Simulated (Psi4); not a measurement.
# CH2FNOSi (SMILES O=C=N[SiH2]F): HF/3-21G, part 2 of 2

Psi4 1.11. Earlier steps stand in the parts before.

**3. The doublet cation: the energy at UHF/3-21G**

Contents of job.py:

```python
import psi4

psi4.set_memory('2200 MB')
psi4.set_num_threads(1)
psi4.set_output_file('ch2fnosi.out', False)

molecule = psi4.geometry("""
1 2
O     -0.573800    -2.908000    -0.552000
C     -0.306900    -1.816900    -0.256100
N     -0.019000    -0.706200     0.076100
Si     0.212100     0.968300     0.188900
F     -0.420200     1.671000    -1.091000
H     -0.490300     1.470300     1.384800
H      1.659300     1.253600     0.203700
symmetry c1
no_reorient
no_com
""")

options = {'basis': '3-21G', 'reference': 'uhf', 'puream': True, 'e_convergence': 1e-09, 'd_convergence': 1e-08, 'scf_type': 'pk', 'maxiter': 100}
psi4.set_options(options)

e_tot, wfn = psi4.energy('hf', return_wfn=True)
psi4.oeprop(wfn, 'MULLIKEN_CHARGES', 'QUADRUPOLE', 'DIPOLE', title='HF')
print(f'hf energy: {e_tot:.10f} Eh')
```

Launch:

```console
$ python job.py
```

ch2fnosi.out:

```text
Psi4 1.11 release

   => Loading Basis Set <=

    Name: 3-21G
    Role: ORBITAL
    Keyword: BASIS

         ---------------------------------------------------------
                                   SCF
                              UHF Reference
                        1 Threads,   2098 MiB Core
         ---------------------------------------------------------

  ==> Geometry <==

    Molecular point group: c1
    Full point group: C1

    Geometry (in Angstrom), charge = 1, multiplicity = 2:

       Center              X                  Y                   Z               Mass
    ------------   -----------------  -----------------  -----------------  -----------------
         O           -0.573800000000    -2.908000000000    -0.552000000000    15.994914619570
         C           -0.306900000000    -1.816900000000    -0.256100000000    12.000000000000
         N           -0.019000000000    -0.706200000000     0.076100000000    14.003074004430
         SI           0.212100000000     0.968300000000     0.188900000000    27.976926534650
         F           -0.420200000000     1.671000000000    -1.091000000000    18.998403162730
         H           -0.490300000000     1.470300000000     1.384800000000     1.007825032230
         H            1.659300000000     1.253600000000     0.203700000000     1.007825032230

  Running in c1 symmetry.

  Rotational constants: A =      0.39843  B =      0.06220  C =      0.05488 [cm^-1]
  Rotational constants: A =  11944.50651  B =   1864.78336  C =   1645.13616 [MHz]
  Nuclear repulsion =  204.922898825379804

  Charge       = 1
  Multiplicity = 2
  Electrons    = 45
  Nalpha       = 23
  Nbeta        = 22

  ==> Algorithm <==

  SCF Algorithm Type is PK.
  DIIS enabled.
  MOM disabled.
  Fractional occupation disabled.
  Guess Type is SAD.
  Energy threshold   = 1.00e-09
  Density threshold  = 1.00e-08
  Integral threshold = 1.00e-12

  ==> Primary Basis <==

  Basis Set: 3-21G
    Blend: 3-21G
    Number of shells: 31
    Number of basis functions: 53
    Number of Cartesian functions: 53
    Spherical Harmonics?: true
    Max angular momentum: 1

  ==> Integral Setup <==

  Using in-core PK algorithm.
   Calculation information:
      Number of atoms:                   7
      Number of AO shells:              31
      Number of primitives:             57
      Number of atomic orbitals:        53
      Number of basis functions:        53

      Integral cutoff                 1.00e-12
      Number of threads:                 1

  Performing in-core PK
  Using 2049192 doubles for integral storage.
  We computed 93524 shell quartets total.
  Whereas there are 123256 unique shell quartets.

  ==> DiskJK: Disk-Based J/K Matrices <==

    J tasked:                  Yes
    K tasked:                  Yes
    wK tasked:                  No
    Memory [MiB]:             1573
    Schwarz Cutoff:          1E-12

  Minimum eigenvalue in the overlap matrix is 9.4144126660E-03.
  Reciprocal condition number of the overlap matrix is 2.6717398565E-03.
    Using symmetric orthogonalization.

  ==> Pre-Iterations <==

  SCF Guess: Superposition of Atomic Densities via on-the-fly atomic UHF (no occupation information).

   -------------------------
    Irrep   Nso     Nmo
   -------------------------
     A         53      53
   -------------------------
    Total      53      53
   -------------------------

  ==> Iterations <==

                        Total Energy        Delta E     RMS |[F,P]|

   @UHF iter SAD:  -552.77498100480295   -5.52775e+02   0.00000e+00
   @UHF iter   1:  -553.26978131102749   -4.94800e-01   9.06734e-03 DIIS/ADIIS
   @UHF iter   2:  -553.35108254059969   -8.13012e-02   6.89671e-03 DIIS/ADIIS
   @UHF iter   3:  -553.39852221503168   -4.74397e-02   1.73442e-03 DIIS/ADIIS
   @UHF iter   4:  -553.40841722528080   -9.89501e-03   1.13035e-03 DIIS/ADIIS
   @UHF iter   5:  -553.41719606735580   -8.77884e-03   8.61129e-04 DIIS/ADIIS
   @UHF iter   6:  -553.42759938011864   -1.04033e-02   5.79632e-04 DIIS/ADIIS
   @UHF iter   7:  -553.43123915212141   -3.63977e-03   4.38051e-04 DIIS/ADIIS
   @UHF iter   8:  -553.43339063802284   -2.15149e-03   2.03043e-04 DIIS/ADIIS
   @UHF iter   9:  -553.43379757937078   -4.06941e-04   1.10361e-04 DIIS/ADIIS
   @UHF iter  10:  -553.43390262545847   -1.05046e-04   4.40904e-05 DIIS
   @UHF iter  11:  -553.43391670640096   -1.40809e-05   2.50166e-05 DIIS
   @UHF iter  12:  -553.43392073477617   -4.02838e-06   1.39780e-05 DIIS
   @UHF iter  13:  -553.43392207331487   -1.33854e-06   4.35789e-06 DIIS
   @UHF iter  14:  -553.43392218757072   -1.14256e-07   1.40985e-06 DIIS
   @UHF iter  15:  -553.43392219670659   -9.13587e-09   6.90036e-07 DIIS
   @UHF iter  16:  -553.43392219979876   -3.09217e-09   3.12810e-07 DIIS
   @UHF iter  17:  -553.43392220062390   -8.25139e-10   1.95841e-07 DIIS
   @UHF iter  18:  -553.43392220108854   -4.64638e-10   1.33086e-07 DIIS
   @UHF iter  19:  -553.43392220139731   -3.08773e-10   1.19755e-07 DIIS
   @UHF iter  20:  -553.43392220168187   -2.84558e-10   1.15166e-07 DIIS
   @UHF iter  21:  -553.43392220236842   -6.86555e-10   1.07670e-07 DIIS
   @UHF iter  22:  -553.43392220303201   -6.63590e-10   1.00477e-07 DIIS
   @UHF iter  23:  -553.43392220484998   -1.81797e-09   7.51539e-08 DIIS
   @UHF iter  24:  -553.43392220644523   -1.59525e-09   2.97013e-08 DIIS
   @UHF iter  25:  -553.43392220656631   -1.21076e-10   1.08345e-08 DIIS
   @UHF iter  26:  -553.43392220657063   -4.32010e-12   4.02564e-09 DIIS
  Energy and wave function converged.

  ==> Post-Iterations <==

   @Spin Contamination Metric:   1.680207736E-01
   @S^2 Expected:                7.500000000E-01
   @S^2 Observed:                9.180207736E-01
   @S   Expected:                5.000000000E-01
   @S   Observed:                5.000000000E-01

    Orbital Energies [Eh]
    ---------------------

    Alpha Occupied:

       1A    -68.605632     2A    -26.329866     3A    -20.931419
       4A    -15.900278     5A    -11.675719     6A     -6.406274
       7A     -4.503007     8A     -4.502004     9A     -4.501722
      10A     -1.873127    11A     -1.756678    12A     -1.636882
      13A     -1.169031    14A     -1.072186    15A     -1.040757
      16A     -1.002318    17A     -0.907731    18A     -0.895657
      19A     -0.851350    20A     -0.828087    21A     -0.800822
      22A     -0.775035    23A     -0.687526

    Alpha Virtual:

      24A     -0.095954    25A     -0.089163    26A     -0.028546
      27A      0.019523    28A      0.062616    29A      0.087076
      30A      0.125035    31A      0.202307    32A      0.252451
      33A      0.309538    34A      0.416492    35A      0.493721
      36A      0.639401    37A      0.642976    38A      0.957399
      39A      1.091899    40A      1.119841    41A      1.123857
      42A      1.149210    43A      1.153208    44A      1.496736
      45A      1.512710    46A      1.545818    47A      1.644731
      48A      2.120860    49A      2.149507    50A      2.260785
      51A      2.530273    52A      3.534246    53A      3.596332

    Beta Occupied:

       1A    -68.606383     2A    -26.330236     3A    -20.901557
       4A    -15.875050     5A    -11.692129     6A     -6.407444
       7A     -4.504462     8A     -4.503187     9A     -4.502735
      10A     -1.801045    11A     -1.757478    12A     -1.564633
      13A     -1.145286    14A     -1.028322    15A     -0.985606
      16A     -0.899563    17A     -0.899292    18A     -0.835880
      19A     -0.832158    20A     -0.776724    21A     -0.754333
      22A     -0.686477

    Beta Virtual:

      23A     -0.310055    24A     -0.106305    25A     -0.023655
      26A     -0.016419    27A      0.023808    28A      0.065064
      29A      0.127280    30A      0.129182    31A      0.204042
      32A      0.253139    33A      0.313438    34A      0.413975
      35A      0.503813    36A      0.590851    37A      0.621785
      38A      0.966226    39A      1.086050    40A      1.127088
      41A      1.155416    42A      1.177171    43A      1.240525
      44A      1.516255    45A      1.568576    46A      1.635813
      47A      1.662770    48A      2.120510    49A      2.149559
      50A      2.260635    51A      2.563469    52A      3.563389
      53A      3.599960

    Final Occupation by Irrep:
              A
    DOCC [    22 ]
    SOCC [     1 ]
    NA   [    23 ]
    NB   [    22 ]

  @UHF Final Energy:  -553.43392220657063

   => Energetics <=

    Nuclear Repulsion Energy =            204.9228988253798036
    One-Electron Energy =               -1160.7705522771684628
    Two-Electron Energy =                 402.4137312452180595
    Total Energy =                       -553.4339222065706281

  UHF NO Occupations:
  HONO-2 :   21  A 1.9966046
  HONO-1 :   22  A 1.9202281
  HONO-0 :   23  A 1.0000000
  LUNO+0 :   24  A 0.0797719
  LUNO+1 :   25  A 0.0033954
  LUNO+2 :   26  A 0.0017256
  LUNO+3 :   27  A 0.0008602

Computation Completed

Properties will be evaluated at   0.000000,   0.000000,   0.000000 [a0]

Properties computed using the SCF density matrix

 Multipole Moments:

 ------------------------------------------------------------------------------------
     Multipole            Electronic (a.u.)      Nuclear  (a.u.)        Total (a.u.)
 ------------------------------------------------------------------------------------

 L = 1.  Multiply by 2.5417464519 to convert [e a0] to [Debye]
 Dipole X            :         11.8095925          -11.7317977            0.0777948
 Dipole Y            :         12.9496695          -14.7203996           -1.7707301
 Dipole Z            :         21.2133340          -20.7979478            0.4153862
 Magnitude           :                                                    1.8204623

 ------------------------------------------------------------------------------------

	total time  =          2 seconds =       0.03 minutes

Properties will be evaluated at   0.000000,   0.000000,   0.000000 [a0]

Properties computed using the HF density matrix

 Multipole Moments:

 ------------------------------------------------------------------------------------
     Multipole            Electronic (a.u.)      Nuclear  (a.u.)        Total (a.u.)
 ------------------------------------------------------------------------------------

 L = 1.  Multiply by 2.5417464519 to convert [e a0] to [Debye]
 Dipole X            :         11.8095925          -11.7317977            0.0777948
 Dipole Y            :         12.9496695          -14.7203996           -1.7707301
 Dipole Z            :         21.2133340          -20.7979478            0.4153862
 Magnitude           :                                                    1.8204623

 L = 2.  Multiply by 1.3450342976 to convert [e a0^2] to [Debye ang]
 Quadrupole XX       :        -52.8424150           30.0477139          -22.7947011
 Quadrupole XY       :        -49.9914020           52.5072948            2.5158928
 Quadrupole XZ       :        -26.8805765           26.2161064           -0.6644701
 Quadrupole YY       :       -491.4179619          474.7353131          -16.6826488
 Quadrupole YZ       :         -9.6431774           13.2201918            3.5770143
 Quadrupole ZZ       :        -81.8554006           57.2904231          -24.5649775
 Traceless XX        :        155.8628441         -157.3101028           -1.4472587
 Traceless YY        :       -282.7127027          287.3774964            4.6647937
 Traceless ZZ        :        126.8498586         -130.0673936           -3.2175350

 ------------------------------------------------------------------------------------
  Mulliken Charges: (a.u.)
   Center  Symbol    Alpha    Beta     Spin     Total
       1     O     4.49995  3.72738  0.77256 -0.22733
       2     C     2.07479  2.76434 -0.68955  1.16086
       3     N     4.32491  3.42083  0.90407 -0.74574
       4    SI     6.16988  6.27747 -0.10760  1.55265
       5     F     4.73689  4.74066 -0.00377 -0.47756
       6     H     0.59667  0.53485  0.06182 -0.13152
       7     H     0.59691  0.53445  0.06246 -0.13136

   Total alpha = 23.00000, Total beta = 22.00000, Total charge =  1.00000
```

Standard output:

```text
hf energy: -553.4339222066 Eh
```

It took 3.3 s on 1 thread of Intel Xeon Platinum 8259CL at 2.50GHz (Skylake/Cascade Lake), shared host; peak memory 0.19 GiB.

**4. Results**

The summary covers parts 1 to 2.

Level: HF/3-21G.

| quantity | value |
| --- | --- |
| singlet CH2FNOSi: total energy | -553.80991 Eh |
| singlet CH2FNOSi: dipole moment | 2.18 D |
| singlet CH2FNOSi: HOMO energy | -11.96 eV |
| singlet CH2FNOSi: LUMO energy | 4.11 eV |
| singlet CH2FNOSi: HOMO–LUMO gap | 16.07 eV |
| singlet CH2FNOSi: largest force on an atom | 2.274 eV/Å |
| doublet cation: total energy | -553.43392 Eh |
| doublet cation: HOMO energy (highest over α and β) | -18.68 eV |
| doublet cation: LUMO energy (lowest over α and β) | -8.44 eV |
| doublet cation: ⟨S²⟩ | 0.918 |
| vertical ionisation energy (to the doublet cation) | 10.231 eV |

Removing an electron at fixed nuclei costs 10.23 eV (236 kcal/mol). The largest force (singlet CH2FNOSi) is 2.27 eV/Å: the shape isn't a stationary point for this species at this level. The negative HOMO energy of the first species, 11.96 eV, lies 1.73 eV above that difference. ⟨S²⟩ (doublet cation) is 0.92 where a pure doublet has 0.75: the reference is spin-contaminated.
